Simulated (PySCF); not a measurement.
# FeCl5 (-3): ligand-field states, part 2 of 2

PySCF 2.14.0. Atoms count from 0. The steps go on from the part before.

## Step 5: Ligand-field states: state-averaged CASSCF (apical angle at 105°) in water

What the job is given:

```
{"job": {"kind": "lf", "basis": {"metal": "x2c-TZVPall", "ligand": "x2c-SVPall"}, "nevpt": true, "solvent": "water", "reuse": true}, "charge": -3, "metal": "Fe", "open_shell": "d6"}
Fe     0.000000     0.000000     0.000000
Cl     0.000000     0.000000     2.430000
Cl     2.347200     0.000000    -0.628930
Cl    -2.347200     0.000000    -0.628930
Cl     0.000000     2.347200    -0.628930
Cl    -0.000000    -2.347200    -0.628930
```

Level: state-averaged CASSCF of the metal d shell, SC-NEVPT2 on the averaged canonical orbitals, state-interaction spin-orbit coupling.

Log:

```text
basis functions 138, electrons 114, active (6e, 5o)
start from the orbitals of the previous structure
stage 1: DIIS on the effective Fock matrix, level shift 0.30
cycle   1  E = -3573.9540734312  dE = -3.574e+03  max|g| = 1.668e+00
cycle   2  E = -3575.3928632431  dE = -1.439e+00  max|g| = 3.861e-01
cycle   3  E = -3575.5453369546  dE = -1.525e-01  max|g| = 1.988e-01
cycle   4  E = -3575.4919515141  dE =  5.339e-02  max|g| = 1.735e-01
cycle   5  E = -3575.4728555634  dE =  1.910e-02  max|g| = 2.412e-01
cycle   6  E = -3575.5013571570  dE = -2.850e-02  max|g| = 2.039e-01
cycle   7  E = -3575.5228957122  dE = -2.154e-02  max|g| = 1.567e-01
cycle   8  E = -3575.5411749858  dE = -1.828e-02  max|g| = 1.629e-01
cycle   9  E = -3575.5573176337  dE = -1.614e-02  max|g| = 1.357e-01
cycle  10  E = -3575.5625337345  dE = -5.216e-03  max|g| = 1.467e-01
cycle  11  E = -3575.5642018941  dE = -1.668e-03  max|g| = 1.484e-01
cycle  12  E = -3575.5650372979  dE = -8.354e-04  max|g| = 1.513e-01
cycle  13  E = -3575.5479537345  dE =  1.708e-02  max|g| = 1.295e-01
cycle  14  E = -3575.4413027624  dE =  1.067e-01  max|g| = 3.116e-01
cycle  15  E = -3575.3057792487  dE =  1.355e-01  max|g| = 4.366e-01
stage 2: quasi-Newton rotations from the point of smallest gradient
cycle  17  E = -3575.5924069205  dE = -4.445e-02  max|g| = 1.395e-01
cycle  18  E = -3575.5985074658  dE = -6.101e-03  max|g| = 7.953e-02
cycle  19  E = -3575.6020863071  dE = -3.579e-03  max|g| = 4.249e-03
cycle  20  E = -3575.6021321407  dE = -4.583e-05  max|g| = 1.044e-03
cycle  21  E = -3575.6021368542  dE = -4.713e-06  max|g| = 4.943e-04
cycle  22  E = -3575.6021370477  dE = -1.936e-07  max|g| = 7.667e-05
cycle  23  E = -3575.6021370635  dE = -1.577e-08  max|g| = 1.343e-05
cycle  24  E = -3575.6021370640  dE = -5.712e-10  max|g| = 5.730e-06
converged average energy = -3575.6021370640

 mult deg   label        CASSCF/cm-1   NEVPT2/cm-1
   5   1   5B2                 0.0           0.0
   5   2   5E               -179.2          15.2
   5   1   5A1              1245.0        1924.8
   5   1   5B1              5461.7        7343.9
   3   2   3E              17758.8       14595.9
   3   1   3A2             19239.1       16762.7
   3   1   3B2             19862.3       17865.1
   3   1   3A2             21041.6       19247.2
   3   2   3E              20977.8       19844.5
   3   2   3E              22229.1       20973.8
   3   1   3A2             23878.9       21027.3
   3   2   3E              23966.2       21461.6
   3   1   3B2             24004.4       21770.0
   3   1   3A1             22647.5       22114.5
   1   1   1A1             26469.4       22493.4
   3   1   3B1             23425.8       22732.3
   3   2   3E              25873.0       24228.5
   1   2   1E              27837.3       24518.7
   3   2   3E              26670.6       24584.4
   3   1   3B2             27046.9       25131.4
   3   1   3B1             26953.1       25322.2
   3   1   3A1             27311.4       25450.2
   3   2   3E              27925.8       26941.8
   1   1   1B1             29973.8       26993.2
   1   1   1B2             30229.1       28017.4
   3   1   3A2             28297.8       28195.8
   1   1   1A2             30641.3       28681.9
   3   1   3A1             29941.9       28753.8
   3   1   3B1             29667.2       28926.7
   3   2   3E              30567.1       29651.2
   1   1   1A1             32379.5       29871.5
   1   2   1E              31558.4       30081.7
   1   1   1B2             32092.3       30125.5
   3   1   3A2             31047.2       30372.3
   3   1   3B2             34213.2       30412.9
   1   2   1E              33025.3       31134.7
   1   1   1B1             33524.2       32359.7
   3   2   3E              35806.4       32798.5
   1   1   1A2             34823.0       33005.3
   1   1   1B2             39487.1       33568.1
   1   1   1A1             35731.8       34192.7
   3   1   3A1             37295.5       34738.7
   3   1   3B1             37817.9       35361.4
   1   1   1A1             36629.9       36206.9
   1   2   1E              37598.5       36383.3
   1   2   1E              36945.3       36663.8
   1   2   1E              42427.5       36751.8
   1   1   1B1             37210.4       36969.3
   1   1   1B2             38214.7       37015.2
   1   1   1A1             41615.3       39235.2
   1   1   1A1             45342.6       40484.4
   1   1   1B1             45709.5       41120.4
   1   2   1E              48470.4       43046.8
   1   1   1B1             49449.2       44291.5
   1   1   1B2             50362.0       45486.4
   1   2   1E              50837.9       45996.8
   1   1   1A2             51356.6       46638.9
   3   2   3E              56677.2       49183.1
   3   2   3E              58139.6       51106.4
   3   1   3B1             58184.6       51327.9

spin-orbit levels / cm-1
      0.00  x1  5E 0.61 5B2 0.38
      8.91  x2  5E 0.67 5B2 0.32
    174.19  x1  5B2 0.58 5E 0.40
    182.74  x1  5E 0.98
    195.43  x2  5E 0.89 5B2 0.09
    206.84  x1  5B2 0.75 5E 0.25
    428.60  x1  5E 0.55 5B2 0.41
    469.33  x2  5E 0.60 5B2 0.38
    499.39  x1  5E 0.75 5B2 0.25
    504.09  x1  5B2 0.62 5E 0.37
    519.58  x2  5E 0.79 5B2 0.20
   2264.68  x1  5A1 0.99
   2265.11  x1  5A1 0.98
   2303.38  x2  5A1 0.96 5E 0.04
   2315.64  x1  5A1 0.95 5E 0.05
   7659.08  x1  5B1 1.00
   7661.08  x2  5B1 1.00
   7667.03  x1  5B1 1.00
   7667.06  x1  5B1 1.00
  14678.23  x1  3E 0.99
  14709.95  x1  3E 1.00
  14877.46  x2  3E 0.98
  14982.68  x1  3E 0.96
  15119.79  x1  3E 1.00
  17090.67  x2  3A2 0.98
  17131.40  x1  3A2 0.97
  18150.44  x2  3B2 0.99
  18168.79  x1  3B2 0.99
  19424.35  x1  3A2 0.95
  19528.66  x2  3A2 0.96 3E 0.03
```

Wall time 10 s (1 thread of Arm Neoverse V2, shared host); peak memory 0.35 GiB.

Warnings kept with the result: spin Hamiltonian not valid, low-lying orbital states.

In short:

| quantity | value |
| --- | --- |
| spin-orbit constant ζ | 396 cm⁻¹ |

Powder susceptibility:

```csv
T (K),χT (cm³ K/mol),μ(eff)
2,1.094,2.96
20,3.436,5.24
100,4.229,5.82
300,4.238,5.82
```

## Step 6: Ligand-field states: state-averaged CASSCF (apical angle at 110°) in water

What the job is given:

```
{"job": {"kind": "lf", "basis": {"metal": "x2c-TZVPall", "ligand": "x2c-SVPall"}, "nevpt": true, "solvent": "water", "reuse": true}, "charge": -3, "metal": "Fe", "open_shell": "d6"}
Fe     0.000000     0.000000     0.000000
Cl     0.000000     0.000000     2.430000
Cl     2.283453     0.000000    -0.831109
Cl    -2.283453     0.000000    -0.831109
Cl     0.000000     2.283453    -0.831109
Cl    -0.000000    -2.283453    -0.831109
```

With the program's defaults for keys left out, this is: state-averaged CASSCF of the metal d shell, SC-NEVPT2 on the averaged canonical orbitals, state-interaction spin-orbit coupling.

Log:

```text
basis functions 138, electrons 114, active (6e, 5o)
start from the orbitals of the previous structure
stage 1: DIIS on the effective Fock matrix, level shift 0.30
cycle   1  E = -3575.0238768643  dE = -3.575e+03  max|g| = 8.059e-01
cycle   2  E = -3575.5250841417  dE = -5.012e-01  max|g| = 2.574e-01
cycle   3  E = -3575.5758908150  dE = -5.081e-02  max|g| = 1.083e-01
cycle   4  E = -3575.5456590037  dE =  3.023e-02  max|g| = 1.344e-01
cycle   5  E = -3575.5132926924  dE =  3.237e-02  max|g| = 1.860e-01
cycle   6  E = -3575.4537188647  dE =  5.957e-02  max|g| = 2.604e-01
cycle   7  E = -3575.4253343772  dE =  2.838e-02  max|g| = 2.896e-01
cycle   8  E = -3575.3687744979  dE =  5.656e-02  max|g| = 3.483e-01
cycle   9  E = -3575.2802292964  dE =  8.855e-02  max|g| = 4.307e-01
cycle  10  E = -3575.1946350665  dE =  8.559e-02  max|g| = 4.952e-01
cycle  11  E = -3575.0354168918  dE =  1.592e-01  max|g| = 6.044e-01
cycle  12  E = -3574.6817174776  dE =  3.537e-01  max|g| = 7.195e-01
cycle  13  E = -3573.6660925855  dE =  1.016e+00  max|g| = 1.063e+00
cycle  14  E = -3573.0227594825  dE =  6.433e-01  max|g| = 1.321e+00
cycle  15  E = -3572.9063816132  dE =  1.164e-01  max|g| = 1.322e+00
stage 2: quasi-Newton rotations from the point of smallest gradient
cycle  17  E = -3575.5906234878  dE = -1.473e-02  max|g| = 2.307e-02
cycle  18  E = -3575.5913328321  dE = -7.093e-04  max|g| = 1.878e-02
cycle  19  E = -3575.5914598802  dE = -1.270e-04  max|g| = 5.786e-03
cycle  20  E = -3575.5914774764  dE = -1.760e-05  max|g| = 4.363e-04
cycle  21  E = -3575.5914779349  dE = -4.585e-07  max|g| = 1.246e-04
cycle  22  E = -3575.5914779735  dE = -3.853e-08  max|g| = 2.477e-05
cycle  23  E = -3575.5914779745  dE = -1.043e-09  max|g| = 5.584e-06
converged average energy = -3575.5914779745

 mult deg   label        CASSCF/cm-1   NEVPT2/cm-1
   5   1   5B2                 0.0           0.0
   5   2   5E                358.7         679.0
   5   1   5A1              1510.6        2217.9
   5   1   5B1              5143.5        6981.3
   3   2   3E              18506.9       15560.7
   3   1   3A2             19640.6       17287.1
   3   1   3B2             20387.8       18727.6
   3   1   3A2             21754.5       20287.0
   3   2   3E              21377.5       20373.7
   3   1   3A2             23981.9       21041.3
   3   2   3E              22712.9       21648.6
   3   2   3E              24153.2       21728.9
   3   1   3B2             24367.5       22054.7
   3   1   3A1             22768.9       22241.8
   3   1   3B1             23645.2       23039.7
   1   1   1A1             27524.9       23880.2
   3   2   3E              26110.8       24393.3
   3   2   3E              26964.1       24987.7
   3   1   3B2             27122.2       25257.8
   1   2   1E              28559.1       25439.7
   3   1   3A1             27405.2       25559.3
   3   1   3B1             27186.9       25795.4
   3   2   3E              28085.7       27254.6
   1   1   1B1             30375.0       27465.1
   3   1   3A2             28083.5       27869.2
   1   1   1B2             30501.9       28362.4
   3   1   3A1             29933.4       28800.6
   3   1   3B1             29673.3       28821.8
   3   2   3E              30368.6       29400.7
   1   1   1A2             31453.8       29769.5
   1   1   1A1             32541.2       30087.8
   3   1   3A2             30905.9       30239.0
   1   2   1E              32022.2       30667.7
   3   1   3B2             34464.3       30679.6
   1   1   1B2             32432.7       30691.1
   1   2   1E              33133.1       31295.8
   1   1   1B1             33687.2       32547.2
   3   2   3E              35987.8       32955.9
   1   1   1A2             34844.9       32987.8
   1   1   1B2             40024.7       33880.2
   1   1   1A1             35787.4       34457.3
   3   1   3A1             37131.4       34499.8
   3   1   3B1             37754.6       35221.0
   1   1   1A1             36893.7       36492.3
   1   2   1E              37605.1       36533.9
   1   2   1E              36883.2       36634.7
   1   1   1B1             37071.3       36906.8
   1   2   1E              42706.2       37046.0
   1   1   1B2             38208.1       37279.9
   1   1   1A1             41670.0       39229.6
   1   1   1A1             44958.9       40006.0
   1   1   1B1             46002.8       41503.3
   1   2   1E              48922.7       43547.6
   1   1   1B1             49517.8       44311.5
   1   1   1B2             50490.1       45650.1
   1   2   1E              50834.1       46000.3
   1   1   1A2             51177.9       46441.4
   3   2   3E              57129.1       49632.7
   3   1   3B1             58369.3       51558.3
   3   2   3E              58629.6       51714.0

spin-orbit levels / cm-1
      0.00  x1  5B2 0.87 5E 0.13
      8.52  x2  5B2 0.89 5E 0.11
     39.65  x1  5B2 0.97
     42.34  x1  5B2 0.97
    593.27  x2  5E 0.96 5B2 0.03
    620.53  x1  5E 0.98
    724.68  x1  5E 0.85 5B2 0.13
    744.75  x2  5E 0.88 5B2 0.08 5A1 0.04
    769.38  x1  5E 0.90 5A1 0.07
    890.26  x1  5E 0.98
    946.22  x2  5E 0.98
   2345.57  x1  5A1 0.98
   2346.19  x1  5A1 0.98
   2395.20  x2  5A1 0.94 5E 0.06
   2410.53  x1  5A1 0.93 5E 0.07
   7079.76  x1  5B1 1.00
   7081.90  x2  5B1 1.00
   7088.24  x1  5B1 0.99
   7088.26  x1  5B1 0.99
  15429.54  x1  3E 0.99
  15461.20  x1  3E 1.00
  15618.53  x2  3E 0.97
  15713.85  x1  3E 0.95 3A2 0.04
  15857.55  x1  3E 1.00
  17398.74  x2  3A2 0.98
  17442.59  x1  3A2 0.96 3E 0.04
  18793.64  x2  3B2 0.99
  18810.56  x1  3B2 0.98
  20211.13  x1  3A2 0.80 3E 0.17
  20280.38  x2  3A2 0.63 3E 0.36
```

Wall time 10 s (1 thread of Arm Neoverse V2, shared host); peak memory 0.35 GiB.

In short:

| quantity | value |
| --- | --- |
| spin-orbit constant ζ | 396 cm⁻¹ |

Powder susceptibility:

```
T (K)  χT (cm³ K/mol)  μ(eff)
    2           1.228    3.13
   20           3.459    5.26
  100           3.691    5.43
  300           3.809    5.52
```

## Step 7: The runs side by side

From the NEVPT2 states (cm⁻¹; the spread is that of the fitted one-electron ligand-field levels):

```csv
step,setting,ground state,next state,orbital spread,Racah B,ζ,"μ(eff), 300 K"
2,as given,5E,5B2 at 552,7214,952,397,5.74
3,apical angle at 90,5E,5B2 at 1292,8158,956,397,5.62
4,apical angle at 95,5E,5B2 at 997,7802,955,397,5.66
5,apical angle at 105,5B2,5E at 15,6526,947,396,5.82
6,apical angle at 110,5B2,5E at 679,6195,942,396,5.52
```

## Step 8: Summary of results

This closing draws on all 2 parts.

```
                                                         quantity       value
   spin-orbit constant ζ (step 2, state-averaged CASSCF in water)    397 cm⁻¹
ground multiplicity, μ(eff) at 300 K (step 2, 5 donors at 2.43 Å)  5, 5.74 μB
ground multiplicity, μ(eff) at 300 K (step 3, 5 donors at 2.43 Å)  5, 5.62 μB
ground multiplicity, μ(eff) at 300 K (step 4, 5 donors at 2.43 Å)  5, 5.66 μB
ground multiplicity, μ(eff) at 300 K (step 5, 5 donors at 2.43 Å)  5, 5.82 μB
ground multiplicity, μ(eff) at 300 K (step 6, 5 donors at 2.43 Å)  5, 5.52 μB
```

In step 2, χT goes from 2.83 at 2 K to 4.13 cm³ K/mol at 300 K, as higher levels fill or mix in. The spread of the ligand-field levels runs from 6195 cm⁻¹ (apical angle at 110) to 8158 cm⁻¹ (apical angle at 90); μ(eff) at 300 K: 5.52 to 5.82 μB.
